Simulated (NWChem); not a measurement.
```json
[
 {"": "A", "SMILES": "[SnH2]", "formula": "SnH2, singlet", "geometry optimised at": "PBE0/def2-SVP"},
 {"": "B", "SMILES": "c1cncs1", "formula": "C3H3NS", "geometry optimised at": "PBE0/def2-SVP"},
 {"": "C", "SMILES": "ClB(Br)Br", "formula": "BBr2Cl", "geometry optimised at": "PBE-D3(BJ)/def2-SVP"},
 {"": "D", "SMILES": "C(/C=C/C)=C", "formula": "C5H8", "geometry optimised at": "PBE0/def2-SVP"}
]
```

Task: Rank by vertical ionisation energy (ΔSCF), lowest first, as NWChem gives it at PBE0/def2-SVP; def2 core potentials past Kr. Flexible species stand in one conformer each, which need not be the lowest.

Result: D (8.37 eV), A (8.92 eV), B (9.56 eV), C (10.57 eV)
